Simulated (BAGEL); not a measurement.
# HF/6-31G(d) (density fitting with cc-pvqz-jkfit, spherical functions) run of C3H12GaN (SMILES C[Ga-](C)(C)[NH3+])

Aim: the vertical singlet–triplet gap of C3H12GaN at HF/6-31G* (density fitting with cc-pvqz-jkfit, spherical functions), from 2 runs. 

Program for the calculation: BAGEL 1.2.2.

2 further runs of the same task are left out: 2 set aside as unsound or not needed.

### 1 The molecule

C3H12GaN has 17 atoms, charge 0, and is taken as a singlet. As SMILES, `C[Ga-](C)(C)[NH3+]`. The shape is that of a PBE0-D4/def2-TZVP optimisation.

Bond lengths: C1–Ga2 1.995 Å, Ga2–C3 1.995 Å, Ga2–C4 1.995 Å, Ga2–N5 2.185 Å, C1–H6 1.094 Å, C1–H7 1.094 Å, C1–H8 1.094 Å, C3–H9 1.094 Å, C3–H10 1.094 Å, C3–H11 1.094 Å, C4–H12 1.094 Å, C4–H13 1.094 Å, C4–H14 1.094 Å, N5–H15 1.013 Å, N5–H16 1.013 Å, N5–H17 1.013 Å. Some angles: C1–Ga2–C3 117.9°, C1–Ga2–C4 117.9°, C1–Ga2–N5 98.5°, C3–Ga2–C4 117.9°, C3–Ga2–N5 98.5°, C4–Ga2–N5 98.5°, Ga2–C1–H6 110.3°, Ga2–C1–H7 112.2°, Ga2–C1–H8 112.2°, Ga2–C3–H9 112.2°.

### 2 A single-point energy at HF/6-31G(d) (density fitting with cc-pvqz-jkfit, spherical functions)

Contents of input.json:

```json
{ "bagel" : [

{
  "title" : "molecule",
  "basis" : "6-31gs.json",
  "df_basis" : "cc-pvqz-jkfit",
  "angstrom" : "true",
  "geometry" : [
    { "atom" : "C", "xyz" : [   -0.724690,    0.767350,   -1.780960 ] },
    { "atom" : "Ga", "xyz" : [    0.155500,   -0.156590,   -0.247090 ] },
    { "atom" : "C", "xyz" : [    2.027140,    0.365110,    0.206730 ] },
    { "atom" : "C", "xyz" : [   -0.422310,   -2.018890,    0.176160 ] },
    { "atom" : "N", "xyz" : [   -0.870130,    0.876400,    1.382070 ] },
    { "atom" : "H", "xyz" : [   -0.337770,    0.382760,   -2.729300 ] },
    { "atom" : "H", "xyz" : [   -0.538820,    1.845740,   -1.776900 ] },
    { "atom" : "H", "xyz" : [   -1.807520,    0.609810,   -1.793330 ] },
    { "atom" : "H", "xyz" : [    2.328700,    0.007070,    1.195860 ] },
    { "atom" : "H", "xyz" : [    2.727720,   -0.067300,   -0.513810 ] },
    { "atom" : "H", "xyz" : [    2.173270,    1.449260,    0.179340 ] },
    { "atom" : "H", "xyz" : [   -0.082930,   -2.343380,    1.164610 ] },
    { "atom" : "H", "xyz" : [   -0.002060,   -2.721570,   -0.549520 ] },
    { "atom" : "H", "xyz" : [   -1.509750,   -2.134500,    0.136040 ] },
    { "atom" : "H", "xyz" : [   -0.554260,    0.531670,    2.281190 ] },
    { "atom" : "H", "xyz" : [   -1.871800,    0.734050,    1.323650 ] },
    { "atom" : "H", "xyz" : [   -0.690280,    1.873060,    1.345280 ] }
  ]
},
{ "title" : "hf" },
{ "title" : "print", "file" : "orbitals.molden", "orbitals" : "true" }

]}
```

The basis set 6-31G* is read from a file made from the Basis Set Exchange's data (not shown).

Launch:

```bash
$ BAGEL_NUM_THREADS=1 BAGEL input.json > input.out
```

Standard output:

```text
* using 1 threads per process

  ===============================================================
  ===============================================================

  *** Geometry ***

  { "atom" : "C", "xyz" : [     -1.369466,      1.450081,     -3.365527 ] },
  { "atom" : "Ga", "xyz" : [      0.293852,     -0.295912,     -0.466932 ] },
  { "atom" : "C", "xyz" : [      3.830739,      0.689958,      0.390663 ] },
  { "atom" : "C", "xyz" : [     -0.798050,     -3.815149,      0.332894 ] },
  { "atom" : "N", "xyz" : [     -1.644307,      1.656156,      2.611734 ] },
  { "atom" : "H", "xyz" : [     -0.638293,      0.723312,     -5.157630 ] },
  { "atom" : "H", "xyz" : [     -1.018222,      3.487943,     -3.357854 ] },
  { "atom" : "H", "xyz" : [     -3.415718,      1.152374,     -3.388903 ] },
  { "atom" : "H", "xyz" : [      4.400605,      0.013360,      2.259848 ] },
  { "atom" : "H", "xyz" : [      5.154644,     -0.127179,     -0.970960 ] },
  { "atom" : "H", "xyz" : [      4.106885,      2.738704,      0.338903 ] },
  { "atom" : "H", "xyz" : [     -0.156715,     -4.428346,      2.200794 ] },
  { "atom" : "H", "xyz" : [     -0.003893,     -5.143022,     -1.038442 ] },
  { "atom" : "H", "xyz" : [     -2.853014,     -4.033620,      0.257078 ] },
  { "atom" : "H", "xyz" : [     -1.047400,      1.004711,      4.310824 ] },
  { "atom" : "H", "xyz" : [     -3.537189,      1.387153,      2.501336 ] },
  { "atom" : "H", "xyz" : [     -1.304440,      3.539570,      2.542211 ] },

  Number of auxiliary basis functions:     1254

  Since a DF basis is specified, we compute 2- and 3-index integrals:
    o Being stored without compression. Storage requirement is 0.126 GB

  Number of basis functions:      112
  Number of electrons      :       68

    * METHOD: MOLECULE                             3.72

  *** RHF ***

  === Nuclear Repulsion ===
   393.1691316928

      * DIIS with orbital gradients will be used.

  === RHF iteration (6-31gs.json) ===
      0      -2097.77740168          0.01519854           0.71
      1      -2097.96797898          0.00682096           0.70
      2      -2098.00988531          0.00137338           0.71
      3      -2098.01171204          0.00051894           0.69
      4      -2098.01190537          0.00006024           0.68
      5      -2098.01191128          0.00002563           0.69
      6      -2098.01191202          0.00000734           0.68
      7      -2098.01191216          0.00000149           0.69
      8      -2098.01191216          0.00000053           0.69
      9      -2098.01191216          0.00000024           0.68
     10      -2098.01191216          0.00000008           0.68
     11      -2098.01191216          0.00000002           0.68
     12      -2098.01191216          0.00000001           0.68
    * SCF iteration converged.

    * Permanent dipole moment:
           (    0.868546,    -0.874788,    -1.379598) a.u.

    * METHOD: HF                                  10.16

    * METHOD: PRINT                                0.02

  ===============================================================
```

Wall time 14 s (1 thread of Intel Xeon Platinum 8259CL at 2.50GHz (Skylake/Cascade Lake), shared host); peak memory 0.45 GiB.

### 3 The triplet, same level

Edit input.json of step 2 so:

```diff
@@ -27,3 +27,3 @@
 },
-{ "title" : "hf" },
+{ "title" : "uhf", "nopen" : 2 },
 { "title" : "print", "file" : "orbitals.molden", "orbitals" : "true" }
```

The basis set 6-31G* is read from a file made from the Basis Set Exchange's data (not shown).

Launch:

```bash
$ BAGEL_NUM_THREADS=1 BAGEL input.json > input.out
```

Standard output:

```text
* using 1 threads per process

  ===============================================================
  ===============================================================

  *** Geometry ***

  { "atom" : "C", "xyz" : [     -1.369466,      1.450081,     -3.365527 ] },
  { "atom" : "Ga", "xyz" : [      0.293852,     -0.295912,     -0.466932 ] },
  { "atom" : "C", "xyz" : [      3.830739,      0.689958,      0.390663 ] },
  { "atom" : "C", "xyz" : [     -0.798050,     -3.815149,      0.332894 ] },
  { "atom" : "N", "xyz" : [     -1.644307,      1.656156,      2.611734 ] },
  { "atom" : "H", "xyz" : [     -0.638293,      0.723312,     -5.157630 ] },
  { "atom" : "H", "xyz" : [     -1.018222,      3.487943,     -3.357854 ] },
  { "atom" : "H", "xyz" : [     -3.415718,      1.152374,     -3.388903 ] },
  { "atom" : "H", "xyz" : [      4.400605,      0.013360,      2.259848 ] },
  { "atom" : "H", "xyz" : [      5.154644,     -0.127179,     -0.970960 ] },
  { "atom" : "H", "xyz" : [      4.106885,      2.738704,      0.338903 ] },
  { "atom" : "H", "xyz" : [     -0.156715,     -4.428346,      2.200794 ] },
  { "atom" : "H", "xyz" : [     -0.003893,     -5.143022,     -1.038442 ] },
  { "atom" : "H", "xyz" : [     -2.853014,     -4.033620,      0.257078 ] },
  { "atom" : "H", "xyz" : [     -1.047400,      1.004711,      4.310824 ] },
  { "atom" : "H", "xyz" : [     -3.537189,      1.387153,      2.501336 ] },
  { "atom" : "H", "xyz" : [     -1.304440,      3.539570,      2.542211 ] },

  Number of auxiliary basis functions:     1254

  Since a DF basis is specified, we compute 2- and 3-index integrals:
    o Being stored without compression. Storage requirement is 0.126 GB

  Number of basis functions:      112
  Number of electrons      :       68

    * METHOD: MOLECULE                             3.92

  *** Open-shell HF ***

  === Nuclear Repulsion ===
   393.1691316928

      * DIIS with orbital gradients will be used.

  === UHF iteration (6-31gs.json) ===
      0      -2097.49437582          0.02886472           1.40
      1      -2097.68628606          0.01590011           1.46
      2      -2097.73001272          0.00966764           1.42
      3      -2097.75150101          0.00125133           1.42
      4      -2097.75369876          0.00074246           1.42
      5      -2097.75475872          0.00045995           1.46
      6      -2097.75580030          0.00034871           1.44
      7      -2097.75638034          0.00029250           1.53
      8      -2097.75700465          0.00024010           1.43
      9      -2097.75774270          0.00018601           1.42
     10      -2097.75822932          0.00013031           1.42
     11      -2097.75840654          0.00013228           1.46
     12      -2097.75858412          0.00006547           1.41
     13      -2097.75862635          0.00003856           1.40
     14      -2097.75864667          0.00002755           1.40
     15      -2097.75865543          0.00001842           1.44
     16      -2097.75865923          0.00001368           1.41
     17      -2097.75866113          0.00001043           1.41
     18      -2097.75866256          0.00000864           1.44
     19      -2097.75866339          0.00000664           1.51
     20      -2097.75866404          0.00000525           1.42
     21      -2097.75866440          0.00000437           1.47
     22      -2097.75866481          0.00000382           1.44
     23      -2097.75866519          0.00000278           1.43
     24      -2097.75866541          0.00000201           1.43
     25      -2097.75866548          0.00000109           1.43
     26      -2097.75866550          0.00000063           1.45
     27      -2097.75866550          0.00000046           1.58
     28      -2097.75866550          0.00000023           1.48
     29      -2097.75866550          0.00000014           1.42
     30      -2097.75866550          0.00000011           1.42
     31      -2097.75866550          0.00000008           1.41
     32      -2097.75866550          0.00000005           1.41
     33      -2097.75866550          0.00000002           1.41
     34      -2097.75866550          0.00000002           1.42
     35      -2097.75866550          0.00000001           1.42
    * SCF iteration converged.

    * S^2 (UHF) is 2.0141

    * Permanent dipole moment:
           (   -0.087414,     0.482323,     0.221390) a.u.

    * METHOD: UHF                                 53.01

    * METHOD: PRINT                                0.02

  ===============================================================
```

Run time: 57 s. Hardware: 1 thread of Intel Xeon Platinum 8259CL at 2.50GHz (Skylake/Cascade Lake), shared host; peak memory 0.45 GiB.

### 4 What came out

At HF/6-31G* (density fitting with cc-pvqz-jkfit, spherical functions):

| quantity | value |
| --- | --- |
| singlet: total energy | -2098.01191 Eh |
| singlet: dipole moment | 4.70 D |
| singlet: HOMO energy | -9.52 eV |
| singlet: LUMO energy | 3.65 eV |
| singlet: HOMO–LUMO gap | 13.17 eV |
| triplet: total energy | -2097.75867 Eh |
| triplet: dipole moment | 1.37 D |
| triplet: ⟨S²⟩ | 2.014 |
| vertical energy of the triplet above the singlet | 6.891 eV |

At this shape the triplet lies 6.89 eV (665 kJ/mol) above the singlet.
